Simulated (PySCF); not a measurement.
**VF5: core binding energies at several levels of theory**

Aim: compute the core binding energies of VF5 (`[F][V@TB2]([F])([F])([F])[F]`) at several levels, and see how far they spread and what each costs.

The runs use PySCF 2.14.0, with density-fitted response routines of our own; the level of theory stands in each step. All values are computed, except where a source is named. Atoms are numbered from 0 throughout.

**1. Starting geometry**

6 atoms, charge 0, multiplicity 1; geometry from: GFN2-xTB. The atoms were then displaced at random by about 0.01 Å, so the start is not that level's minimum.

Bonds of the start (Å): F0–V1 1.61, V1–F2 1.66, V1–F3 1.67, V1–F4 1.64, V1–F5 1.64.

**2. Relaxing the molecule at PBE0-D3(BJ)/def2-SVP**

Job settings and geometry (Å):

```
{"job": {"xc": "PBE0", "basis": "def2-SVP", "d3": "d3bj", "grid": 1, "shake": 0.01, "kind": "geom"}, "charge": 0, "multiplicity": 1}
F     -1.517600     0.471790     0.292210
V     -0.005180    -0.004260    -0.005690
F     -0.557370    -0.931830    -1.266020
F      0.488230     1.566870    -0.275840
F      0.081020    -0.640740     1.507830
F      1.535070    -0.491850    -0.297150
```

On the command line:

```console
> OMP_NUM_THREADS=1 python probes_run.py task.json out
```

The driver reads the jobs from task.json and runs them one after another.

The log of the run:

```text
step   0  E = -1442.17052797  max force = 0.088416
step   1  E = -1442.18038630  max force = 0.038611
step   2  E = -1442.18604859  max force = 0.017664
step   3  E = -1442.18690448  max force = 0.004016
step   4  E = -1442.18695393  max force = 0.001766
step   5  E = -1442.18696592  max force = 0.001608
step   6  E = -1442.18698303  max force = 0.000302
step   7  E = -1442.18698536  max force = 0.000157
optimisation converged
```

Wall time 56 s (1 thread of Arm Neoverse N1, shared host); peak memory 0.42 GiB.

Relaxation path:

```
step  energy from step 0 (eV)  largest force component (eV/Å)
   0                   0.0000                          4.5465
   1                  -0.2683                          1.9855
   2                  -0.4223                          0.9083
   3                  -0.4456                          0.2065
   4                  -0.4470                          0.0908
   5                  -0.4473                          0.0827
   6                  -0.4478                          0.0155
   7                  -0.4478                          0.0081
```

Distances of close pairs at the start and the end, largest changes first:

```
 bond  before (Å)  after (Å)  change (Å)
F0–V1       1.613      1.721      +0.107
V1–F5       1.642      1.721      +0.079
V1–F4       1.644      1.685      +0.041
V1–F2       1.659      1.685      +0.025
V1–F3       1.669      1.685      +0.016
```

The final coordinates are the input of the step that follows.

```csv
at the end point,value
point group (found at 0.08 Å tolerance),D3h
"rotational constants (GHz, main isotopes)","3.123, 2.615, 2.611"
dipole moment (D),0.00
```

**3. Core holes by ΔSCF: SCAN, X2C**

Job settings and geometry (Å):

```
{"job": {"kind": "xps"}, "charge": 0, "multiplicity": 1}
F     -1.616128     0.491066     0.293910
V      0.003875    -0.004485    -0.007431
F     -0.523123    -0.935217    -1.308923
F      0.451557     1.602158    -0.247558
F      0.083848    -0.683600     1.532729
F      1.624101    -0.499941    -0.307592
```

Level: delta-SCF UKS SCAN, pcX-2 on the ionised atom, pcseg-1 elsewhere, spin-free X2C.

The log of the run:

```text
ground state, core basis on atom 0 (F), 132 functions
  cycle   1  E = -1447.79107906  |g| = 1.56e+00
  cycle   2  E = -1426.07849903  |g| = 7.76e+00
  cycle   3  E = -1447.43034315  |g| = 2.28e+00
  cycle   4  E = -1448.09140465  |g| = 9.77e-01
  cycle   5  E = -1448.24153333  |g| = 2.85e-01
  cycle   6  E = -1448.25567779  |g| = 9.40e-02
  cycle   7  E = -1448.25426499  |g| = 1.25e-01
  cycle   8  E = -1448.25699005  |g| = 3.00e-02
  cycle   9  E = -1448.25714995  |g| = 7.87e-03
  cycle  10  E = -1448.25715589  |g| = 4.95e-03
  cycle  11  E = -1448.25715975  |g| = 1.06e-03
  cycle  12  E = -1448.25716076  |g| = 1.46e-04
  E(ground) = -1448.24121861 Eh
hole in F 1s of atom 0
  cycle   1  E = -1421.86174433  |g| = 2.61e+00
  cycle   2  E = -1419.79967889  |g| = 3.49e+00
  cycle   3  E = -1421.13884862  |g| = 1.88e+00
  cycle   4  E = -1418.88185550  |g| = 3.65e+00
  cycle   5  E = -1418.14935649  |g| = 3.76e+00
  cycle   6  E = -1418.39374704  |g| = 3.69e+00
  cycle   7  E = -1413.05668705  |g| = 4.57e+00
  cycle   8  E = -1421.59247980  |g| = 2.07e+00
  cycle   9  E = -1422.54110736  |g| = 9.16e-01
  cycle  10  E = -1422.67690680  |g| = 6.03e-01
  cycle  11  E = -1422.75139493  |g| = 3.67e-01
  cycle  12  E = -1422.79610752  |g| = 6.23e-02
  cycle  13  E = -1422.79582720  |g| = 6.86e-02
  cycle  14  E = -1422.79751107  |g| = 2.00e-02
  cycle  15  E = -1422.79765222  |g| = 3.07e-03
  cycle  16  E = -1422.79765584  |g| = 6.53e-04
  cycle  17  E = -1422.79765539  |g| = 2.80e-04
  E(ion) = -1422.78911694 Eh   <S^2> = 0.7571   hole on atom = 1.000   binding energy = 692.587 eV
ground state, core basis on atom 2 (F), 132 functions
  cycle   1  E = -1448.25113600  |g| = 2.38e-01
  cycle   2  E = -1448.18386144  |g| = 6.24e-01
  cycle   3  E = -1448.25264105  |g| = 1.81e-01
  cycle   4  E = -1448.25550553  |g| = 1.30e-01
  cycle   5  E = -1448.25832313  |g| = 3.82e-02
  cycle   6  E = -1448.25856897  |g| = 9.81e-03
  cycle   7  E = -1448.25858341  |g| = 3.62e-03
  cycle   8  E = -1448.25858661  |g| = 5.39e-04
  cycle   9  E = -1448.25858440  |g| = 4.55e-04
  E(ground) = -1448.24204391 Eh
hole in F 1s of atom 2
  cycle   1  E = -1421.83159300  |g| = 2.60e+00
  cycle   2  E = -1420.99096915  |g| = 2.74e+00
  cycle   3  E = -1421.21687585  |g| = 1.74e+00
  cycle   4  E = -1420.35124038  |g| = 2.89e+00
  cycle   5  E = -1421.17396407  |g| = 2.38e+00
  cycle   6  E = -1421.40744060  |g| = 2.16e+00
  cycle   7  E = -1421.77509081  |g| = 1.84e+00
  cycle   8  E = -1422.10973262  |g| = 1.49e+00
  cycle   9  E = -1422.54145616  |g| = 8.46e-01
  cycle  10  E = -1422.59394566  |g| = 7.21e-01
  cycle  11  E = -1422.73790597  |g| = 2.79e-01
  cycle  12  E = -1422.76506456  |g| = 4.44e-02
  cycle  13  E = -1422.76577183  |g| = 9.31e-03
  cycle  14  E = -1422.76580203  |g| = 2.07e-03
  cycle  15  E = -1422.76580572  |g| = 3.37e-04
  E(ion) = -1422.75628741 Eh   <S^2> = 0.7572   hole on atom = 1.000   binding energy = 693.503 eV
ground state, core basis on atom 5 (F), 132 functions
  cycle   1  E = -1448.25046280  |g| = 2.32e-01
  cycle   2  E = -1448.19062732  |g| = 6.03e-01
  cycle   3  E = -1448.25401523  |g| = 1.31e-01
  cycle   4  E = -1448.25408623  |g| = 1.27e-01
  cycle   5  E = -1448.25667029  |g| = 5.54e-02
  cycle   6  E = -1448.25718910  |g| = 6.88e-03
  cycle   7  E = -1448.25719519  |g| = 4.05e-03
  cycle   8  E = -1448.25719641  |g| = 2.21e-03
  cycle   9  E = -1448.25719731  |g| = 2.81e-04
  E(ground) = -1448.24118607 Eh
hole in F 1s of atom 5
  cycle   1  E = -1421.86226425  |g| = 2.61e+00
  cycle   2  E = -1419.82456420  |g| = 3.48e+00
  cycle   3  E = -1421.14221844  |g| = 1.88e+00
  cycle   4  E = -1418.90224651  |g| = 3.65e+00
  cycle   5  E = -1418.17810189  |g| = 3.76e+00
  cycle   6  E = -1418.41240546  |g| = 3.69e+00
  cycle   7  E = -1413.06452449  |g| = 4.58e+00
  cycle   8  E = -1421.60905188  |g| = 2.06e+00
  cycle   9  E = -1422.50139921  |g| = 9.87e-01
  cycle  10  E = -1422.67440958  |g| = 6.12e-01
  cycle  11  E = -1422.74199535  |g| = 4.05e-01
  cycle  12  E = -1422.79676757  |g| = 5.25e-02
  cycle  13  E = -1422.79786230  |g| = 1.37e-02
  cycle  14  E = -1422.79783242  |g| = 1.63e-02
  cycle  15  E = -1422.79792592  |g| = 3.59e-03
  cycle  16  E = -1422.79793096  |g| = 8.27e-04
  cycle  17  E = -1422.79793038  |g| = 3.71e-04
  E(ion) = -1422.78927788 Eh   <S^2> = 0.7571   hole on atom = 1.000   binding energy = 692.582 eV
```

It took 24 s on 1 thread of Arm Neoverse N1, shared host; peak memory 0.43 GiB.

Binding energies by hole, beside the orbital energy of the ground state; the difference holds orbital relaxation and, for a density functional, its self-interaction error:

```
     hole  stands for           environment  ΔSCF (eV)  −ε (eV)   ⟨S²⟩
F1s on F0          F0  fluorine bonded to V     692.59    667.8  0.757
F1s on F2  F2, F3, F4  fluorine bonded to V     693.50    668.7  0.757
F1s on F5          F5  fluorine bonded to V     692.58    667.8  0.757
```

Each hole run stands for the others of its class of like atoms.

**4. Core-electron binding energies: r2SCAN, X2C**

The job, as its differences from that of step 3:

```diff
@@ -1,2 +1,2 @@
-{"job": {"kind": "xps"}, "charge": 0, "multiplicity": 1}
+{"job": {"kind": "xps", "xc": "r2SCAN"}, "charge": 0, "multiplicity": 1}
 F     -1.616128     0.491066     0.293910
```

Level: delta-SCF UKS r2SCAN, pcX-2 on the ionised atom, pcseg-1 elsewhere, spin-free X2C.

The log of the run:

```text
ground state, core basis on atom 0 (F), 132 functions
  cycle   1  E = -1447.51354965  |g| = 1.51e+00
  cycle   2  E = -1426.20756667  |g| = 7.78e+00
  cycle   3  E = -1447.07943882  |g| = 2.33e+00
  cycle   4  E = -1447.80563496  |g| = 8.90e-01
  cycle   5  E = -1447.94177632  |g| = 2.55e-01
  cycle   6  E = -1447.95260790  |g| = 9.64e-02
  cycle   7  E = -1447.95232034  |g| = 1.02e-01
  cycle   8  E = -1447.95423906  |g| = 1.92e-02
  cycle   9  E = -1447.95431020  |g| = 3.83e-03
  cycle  10  E = -1447.95430934  |g| = 2.56e-03
  cycle  11  E = -1447.95431189  |g| = 6.49e-04
  cycle  12  E = -1447.95431280  |g| = 1.03e-04
  E(ground) = -1447.95454291 Eh
hole in F 1s of atom 0
  cycle   1  E = -1421.56098497  |g| = 2.61e+00
  cycle   2  E = -1419.47487896  |g| = 3.50e+00
  cycle   3  E = -1420.86125283  |g| = 1.87e+00
  cycle   4  E = -1418.55662852  |g| = 3.66e+00
  cycle   5  E = -1417.67279011  |g| = 3.82e+00
  cycle   6  E = -1417.84887916  |g| = 3.77e+00
  cycle   7  E = -1413.13398173  |g| = 4.53e+00
  cycle   8  E = -1420.35690593  |g| = 2.75e+00
  cycle   9  E = -1421.81236885  |g| = 1.55e+00
  cycle  10  E = -1422.14630884  |g| = 1.08e+00
  cycle  11  E = -1422.32899477  |g| = 7.36e-01
  cycle  12  E = -1422.49082140  |g| = 2.19e-01
  cycle  13  E = -1422.50538876  |g| = 6.01e-02
  cycle  14  E = -1422.50459862  |g| = 7.57e-02
  cycle  15  E = -1422.50669204  |g| = 1.30e-02
  cycle  16  E = -1422.50674573  |g| = 3.27e-03
  cycle  17  E = -1422.50675037  |g| = 1.69e-03
  cycle  18  E = -1422.50675205  |g| = 1.23e-03
  cycle  19  E = -1422.50675171  |g| = 1.71e-04
  E(ion) = -1422.50639845 Eh   <S^2> = 0.7564   hole on atom = 1.000   binding energy = 692.479 eV
ground state, core basis on atom 2 (F), 132 functions
  cycle   1  E = -1447.94990128  |g| = 2.15e-01
  cycle   2  E = -1447.89601230  |g| = 5.48e-01
  cycle   3  E = -1447.94860929  |g| = 1.94e-01
  cycle   4  E = -1447.95189500  |g| = 1.39e-01
  cycle   5  E = -1447.95531474  |g| = 3.05e-02
  cycle   6  E = -1447.95546113  |g| = 1.29e-02
  cycle   7  E = -1447.95548788  |g| = 4.41e-03
  cycle   8  E = -1447.95549099  |g| = 2.32e-03
  cycle   9  E = -1447.95549285  |g| = 3.17e-04
  E(ground) = -1447.95522361 Eh
hole in F 1s of atom 2
  cycle   1  E = -1421.53212523  |g| = 2.61e+00
  cycle   2  E = -1420.68822660  |g| = 2.75e+00
  cycle   3  E = -1420.94894782  |g| = 1.71e+00
  cycle   4  E = -1419.97682126  |g| = 2.92e+00
  cycle   5  E = -1420.79409130  |g| = 2.43e+00
  cycle   6  E = -1421.01195518  |g| = 2.23e+00
  cycle   7  E = -1421.30211936  |g| = 2.00e+00
  cycle   8  E = -1421.80486119  |g| = 1.49e+00
  cycle   9  E = -1422.09857841  |g| = 1.10e+00
  cycle  10  E = -1422.28176684  |g| = 7.63e-01
  cycle  11  E = -1422.41061646  |g| = 4.27e-01
  cycle  12  E = -1422.47281331  |g| = 6.82e-02
  cycle  13  E = -1422.47443578  |g| = 1.91e-02
  cycle  14  E = -1422.47456851  |g| = 1.99e-03
  cycle  15  E = -1422.47456884  |g| = 3.74e-04
  E(ion) = -1422.47366566 Eh   <S^2> = 0.7565   hole on atom = 1.000   binding energy = 693.389 eV
ground state, core basis on atom 5 (F), 132 functions
  cycle   1  E = -1447.94917471  |g| = 2.12e-01
  cycle   2  E = -1447.90443205  |g| = 5.11e-01
  cycle   3  E = -1447.94955289  |g| = 1.60e-01
  cycle   4  E = -1447.94980643  |g| = 1.54e-01
  cycle   5  E = -1447.95393554  |g| = 4.82e-02
  cycle   6  E = -1447.95433195  |g| = 1.04e-02
  cycle   7  E = -1447.95434849  |g| = 4.54e-03
  cycle   8  E = -1447.95435409  |g| = 1.37e-03
  cycle   9  E = -1447.95435200  |g| = 4.11e-04
  E(ground) = -1447.95450934 Eh
hole in F 1s of atom 5
  cycle   1  E = -1421.56144156  |g| = 2.61e+00
  cycle   2  E = -1419.49581632  |g| = 3.49e+00
  cycle   3  E = -1420.86501751  |g| = 1.86e+00
  cycle   4  E = -1418.57591228  |g| = 3.65e+00
  cycle   5  E = -1417.70434151  |g| = 3.81e+00
  cycle   6  E = -1417.87502702  |g| = 3.77e+00
  cycle   7  E = -1413.11671805  |g| = 4.54e+00
  cycle   8  E = -1420.40122676  |g| = 2.73e+00
  cycle   9  E = -1421.83580311  |g| = 1.52e+00
  cycle  10  E = -1422.17580685  |g| = 1.03e+00
  cycle  11  E = -1422.37764079  |g| = 6.22e-01
  cycle  12  E = -1422.49412247  |g| = 1.97e-01
  cycle  13  E = -1422.50429938  |g| = 8.52e-02
  cycle  14  E = -1422.50490344  |g| = 7.74e-02
  cycle  15  E = -1422.50710596  |g| = 7.43e-03
  cycle  16  E = -1422.50712540  |g| = 2.81e-03
  cycle  17  E = -1422.50712880  |g| = 1.37e-03
  cycle  18  E = -1422.50712931  |g| = 1.24e-03
  cycle  19  E = -1422.50713011  |g| = 1.63e-04
  E(ion) = -1422.50649360 Eh   <S^2> = 0.7564   hole on atom = 1.000   binding energy = 692.476 eV
```

Run time: 25 s. Hardware: 1 thread of Arm Neoverse N1, shared host; peak memory 0.43 GiB.

Binding energies by hole, beside the orbital energy of the ground state; the difference holds orbital relaxation and, for a density functional, its self-interaction error:

```csv
hole,stands for,environment,ΔSCF (eV),−ε (eV),⟨S²⟩
F1s on F0,F0,fluorine bonded to V,692.48,668.0,0.756
F1s on F2,"F2, F3, F4",fluorine bonded to V,693.39,668.8,0.756
F1s on F5,F5,fluorine bonded to V,692.48,668.0,0.756
```

Each hole run stands for the others of its class of like atoms.

**5. Core holes by ΔSCF: B3LYP, X2C**

The job, as its differences from that of step 4:

```diff
@@ -1,2 +1,2 @@
-{"job": {"kind": "xps", "xc": "r2SCAN"}, "charge": 0, "multiplicity": 1}
+{"job": {"kind": "xps", "xc": "B3LYP"}, "charge": 0, "multiplicity": 1}
 F     -1.616128     0.491066     0.293910
```

With the program's defaults for keys left out, this is: delta-SCF UKS B3LYP, pcX-2 on the ionised atom, pcseg-1 elsewhere, spin-free X2C.

The log of the run:

```text
ground state, core basis on atom 0 (F), 132 functions
  cycle   1  E = -1447.63009976  |g| = 1.62e+00
  cycle   2  E = -1428.75711046  |g| = 8.05e+00
  cycle   3  E = -1447.80113146  |g| = 1.50e+00
  cycle   4  E = -1448.04743125  |g| = 8.73e-01
  cycle   5  E = -1448.15608095  |g| = 2.88e-01
  cycle   6  E = -1448.16823090  |g| = 1.47e-01
  cycle   7  E = -1448.17031427  |g| = 9.87e-02
  cycle   8  E = -1448.17192870  |g| = 2.33e-02
  cycle   9  E = -1448.17203175  |g| = 1.75e-03
  cycle  10  E = -1448.17203226  |g| = 1.06e-03
  cycle  11  E = -1448.17203230  |g| = 3.02e-04
  E(ground) = -1448.17205186 Eh
hole in F 1s of atom 0
  cycle   1  E = -1421.78480977  |g| = 2.62e+00
  cycle   2  E = -1421.15895712  |g| = 2.64e+00
  cycle   3  E = -1421.74512471  |g| = 1.47e+00
  cycle   4  E = -1421.64866539  |g| = 1.92e+00
  cycle   5  E = -1422.14313574  |g| = 1.40e+00
  cycle   6  E = -1422.56705921  |g| = 7.24e-01
  cycle   7  E = -1422.70691805  |g| = 2.49e-01
  cycle   8  E = -1422.72940349  |g| = 3.68e-02
  cycle   9  E = -1422.72985372  |g| = 9.62e-03
  cycle  10  E = -1422.72988241  |g| = 2.95e-03
  cycle  11  E = -1422.72988578  |g| = 1.92e-03
  cycle  12  E = -1422.72988597  |g| = 2.54e-04
  E(ion) = -1422.72953642 Eh   <S^2> = 0.7547   hole on atom = 1.000   binding energy = 692.326 eV
ground state, core basis on atom 2 (F), 132 functions
  cycle   1  E = -1448.17009267  |g| = 1.44e-01
  cycle   2  E = -1448.15290760  |g| = 3.28e-01
  cycle   3  E = -1448.17092705  |g| = 9.61e-02
  cycle   4  E = -1448.17175105  |g| = 6.95e-02
  cycle   5  E = -1448.17258721  |g| = 1.01e-02
  cycle   6  E = -1448.17260306  |g| = 3.49e-03
  cycle   7  E = -1448.17260497  |g| = 8.19e-04
  cycle   8  E = -1448.17260500  |g| = 4.45e-04
  E(ground) = -1448.17249575 Eh
hole in F 1s of atom 2
  cycle   1  E = -1421.75343179  |g| = 2.62e+00
  cycle   2  E = -1421.42552181  |g| = 2.42e+00
  cycle   3  E = -1421.82390402  |g| = 1.37e+00
  cycle   4  E = -1421.53683760  |g| = 1.99e+00
  cycle   5  E = -1422.43766582  |g| = 9.14e-01
  cycle   6  E = -1422.47901599  |g| = 8.06e-01
  cycle   7  E = -1422.68038047  |g| = 2.10e-01
  cycle   8  E = -1422.69620969  |g| = 2.16e-02
  cycle   9  E = -1422.69602186  |g| = 3.08e-02
  cycle  10  E = -1422.69638192  |g| = 7.96e-04
  cycle  11  E = -1422.69638191  |g| = 5.49e-04
  cycle  12  E = -1422.69638180  |g| = 4.95e-04
  E(ion) = -1422.69601518 Eh   <S^2> = 0.7548   hole on atom = 1.000   binding energy = 693.250 eV
ground state, core basis on atom 5 (F), 132 functions
  cycle   1  E = -1448.16952233  |g| = 1.45e-01
  cycle   2  E = -1448.15502858  |g| = 3.09e-01
  cycle   3  E = -1448.17067606  |g| = 8.37e-02
  cycle   4  E = -1448.17090271  |g| = 7.65e-02
  cycle   5  E = -1448.17194707  |g| = 1.21e-02
  cycle   6  E = -1448.17196981  |g| = 3.91e-03
  cycle   7  E = -1448.17197071  |g| = 9.25e-04
  cycle   8  E = -1448.17197195  |g| = 3.60e-04
  E(ground) = -1448.17205656 Eh
hole in F 1s of atom 5
  cycle   1  E = -1421.78488828  |g| = 2.62e+00
  cycle   2  E = -1421.16119233  |g| = 2.64e+00
  cycle   3  E = -1421.74687323  |g| = 1.47e+00
  cycle   4  E = -1421.64821964  |g| = 1.92e+00
  cycle   5  E = -1422.14571415  |g| = 1.39e+00
  cycle   6  E = -1422.56760150  |g| = 7.22e-01
  cycle   7  E = -1422.70713460  |g| = 2.48e-01
  cycle   8  E = -1422.72938291  |g| = 3.63e-02
  cycle   9  E = -1422.72981171  |g| = 1.07e-02
  cycle  10  E = -1422.72984265  |g| = 5.56e-03
  cycle  11  E = -1422.72985267  |g| = 2.00e-03
  cycle  12  E = -1422.72985259  |g| = 2.56e-04
  E(ion) = -1422.72965185 Eh   <S^2> = 0.7547   hole on atom = 1.000   binding energy = 692.323 eV
```

Run time: 36 s. Hardware: 1 thread of Arm Neoverse N1, shared host; peak memory 0.49 GiB.

Binding energies by hole, beside the orbital energy of the ground state; the difference holds orbital relaxation and, for a density functional, its self-interaction error:

```
     hole  stands for           environment  ΔSCF (eV)  −ε (eV)   ⟨S²⟩
F1s on F0          F0  fluorine bonded to V     692.33    673.3  0.755
F1s on F2  F2, F3, F4  fluorine bonded to V     693.25    674.2  0.755
F1s on F5          F5  fluorine bonded to V     692.32    673.3  0.755
```

Each hole run stands for the others of its class of like atoms.

**6. Core holes by ΔSCF: PBE0, X2C**

The job, as its differences from that of step 5:

```diff
@@ -1,2 +1,2 @@
-{"job": {"kind": "xps", "xc": "B3LYP"}, "charge": 0, "multiplicity": 1}
+{"job": {"kind": "xps", "xc": "PBE0"}, "charge": 0, "multiplicity": 1}
 F     -1.616128     0.491066     0.293910
```

Method: delta-SCF UKS PBE0, pcX-2 on the ionised atom, pcseg-1 elsewhere, spin-free X2C.

The log of the run:

```text
ground state, core basis on atom 0 (F), 132 functions
  cycle   1  E = -1446.92405908  |g| = 1.57e+00
  cycle   2  E = -1430.08510793  |g| = 8.00e+00
  cycle   3  E = -1447.24046918  |g| = 1.11e+00
  cycle   4  E = -1447.32908839  |g| = 8.44e-01
  cycle   5  E = -1447.42868194  |g| = 2.97e-01
  cycle   6  E = -1447.44063210  |g| = 1.64e-01
  cycle   7  E = -1447.44419143  |g| = 8.70e-02
  cycle   8  E = -1447.44544823  |g| = 1.57e-02
  cycle   9  E = -1447.44549516  |g| = 1.10e-03
  cycle  10  E = -1447.44549666  |g| = 6.92e-04
  cycle  11  E = -1447.44549692  |g| = 2.30e-04
  E(ground) = -1447.44509225 Eh
hole in F 1s of atom 0
  cycle   1  E = -1421.07574483  |g| = 2.62e+00
  cycle   2  E = -1420.72330550  |g| = 2.42e+00
  cycle   3  E = -1421.22757986  |g| = 1.34e+00
  cycle   4  E = -1421.24125979  |g| = 1.62e+00
  cycle   5  E = -1421.79759431  |g| = 8.43e-01
  cycle   6  E = -1421.93717899  |g| = 5.15e-01
  cycle   7  E = -1422.02122209  |g| = 8.83e-02
  cycle   8  E = -1422.02418517  |g| = 1.82e-02
  cycle   9  E = -1422.02431692  |g| = 1.88e-03
  cycle  10  E = -1422.02431567  |g| = 2.47e-03
  cycle  11  E = -1422.02431879  |g| = 6.40e-04
  cycle  12  E = -1422.02431878  |g| = 2.05e-04
  E(ion) = -1422.02356480 Eh   <S^2> = 0.7553   hole on atom = 1.000   binding energy = 691.755 eV
ground state, core basis on atom 2 (F), 132 functions
  cycle   1  E = -1447.44327577  |g| = 1.72e-01
  cycle   2  E = -1447.42619583  |g| = 3.32e-01
  cycle   3  E = -1447.44420932  |g| = 1.10e-01
  cycle   4  E = -1447.44507245  |g| = 8.75e-02
  cycle   5  E = -1447.44641750  |g| = 9.72e-03
  cycle   6  E = -1447.44643035  |g| = 3.76e-03
  cycle   7  E = -1447.44643385  |g| = 9.20e-04
  cycle   8  E = -1447.44643286  |g| = 3.50e-04
  E(ground) = -1447.44596279 Eh
hole in F 1s of atom 2
  cycle   1  E = -1421.04418067  |g| = 2.62e+00
  cycle   2  E = -1420.89581915  |g| = 2.26e+00
  cycle   3  E = -1421.29516821  |g| = 1.24e+00
  cycle   4  E = -1421.12783593  |g| = 1.70e+00
  cycle   5  E = -1421.86660127  |g| = 6.24e-01
  cycle   6  E = -1421.91583828  |g| = 4.63e-01
  cycle   7  E = -1421.98610576  |g| = 1.12e-01
  cycle   8  E = -1421.99080005  |g| = 6.09e-03
  cycle   9  E = -1421.99079381  |g| = 7.66e-03
  cycle  10  E = -1421.99081398  |g| = 1.41e-03
  cycle  11  E = -1421.99081509  |g| = 2.82e-04
  E(ion) = -1421.99002234 Eh   <S^2> = 0.7554   hole on atom = 1.000   binding energy = 692.691 eV
ground state, core basis on atom 5 (F), 132 functions
  cycle   1  E = -1447.44231199  |g| = 1.73e-01
  cycle   2  E = -1447.42744684  |g| = 3.17e-01
  cycle   3  E = -1447.44349275  |g| = 1.02e-01
  cycle   4  E = -1447.44386852  |g| = 9.18e-02
  cycle   5  E = -1447.44539718  |g| = 9.92e-03
  cycle   6  E = -1447.44540873  |g| = 4.30e-03
  cycle   7  E = -1447.44541195  |g| = 9.95e-04
  cycle   8  E = -1447.44541235  |g| = 3.57e-04
  E(ground) = -1447.44509001 Eh
hole in F 1s of atom 5
  cycle   1  E = -1421.07578186  |g| = 2.62e+00
  cycle   2  E = -1420.72503492  |g| = 2.41e+00
  cycle   3  E = -1421.22912557  |g| = 1.33e+00
  cycle   4  E = -1421.24072281  |g| = 1.62e+00
  cycle   5  E = -1421.79849964  |g| = 8.41e-01
  cycle   6  E = -1421.93721639  |g| = 5.15e-01
  cycle   7  E = -1422.02122273  |g| = 8.80e-02
  cycle   8  E = -1422.02416742  |g| = 1.83e-02
  cycle   9  E = -1422.02429805  |g| = 2.30e-03
  cycle  10  E = -1422.02429786  |g| = 2.46e-03
  cycle  11  E = -1422.02430038  |g| = 6.37e-04
  cycle  12  E = -1422.02430043  |g| = 2.05e-04
  E(ion) = -1422.02365674 Eh   <S^2> = 0.7553   hole on atom = 1.000   binding energy = 691.752 eV
```

Run time: 35 s. Hardware: 1 thread of Arm Neoverse N1, shared host; peak memory 0.5 GiB.

The holes in one table. −ε is the ground-state orbital energy:

```
     hole  stands for           environment  ΔSCF (eV)  −ε (eV)   ⟨S²⟩
F1s on F0          F0  fluorine bonded to V     691.75    675.8  0.755
F1s on F2  F2, F3, F4  fluorine bonded to V     692.69    676.6  0.755
F1s on F5          F5  fluorine bonded to V     691.75    675.8  0.755
```

Each hole run stands for the others of its class of like atoms.

(Part 1 of 4 ends here.)
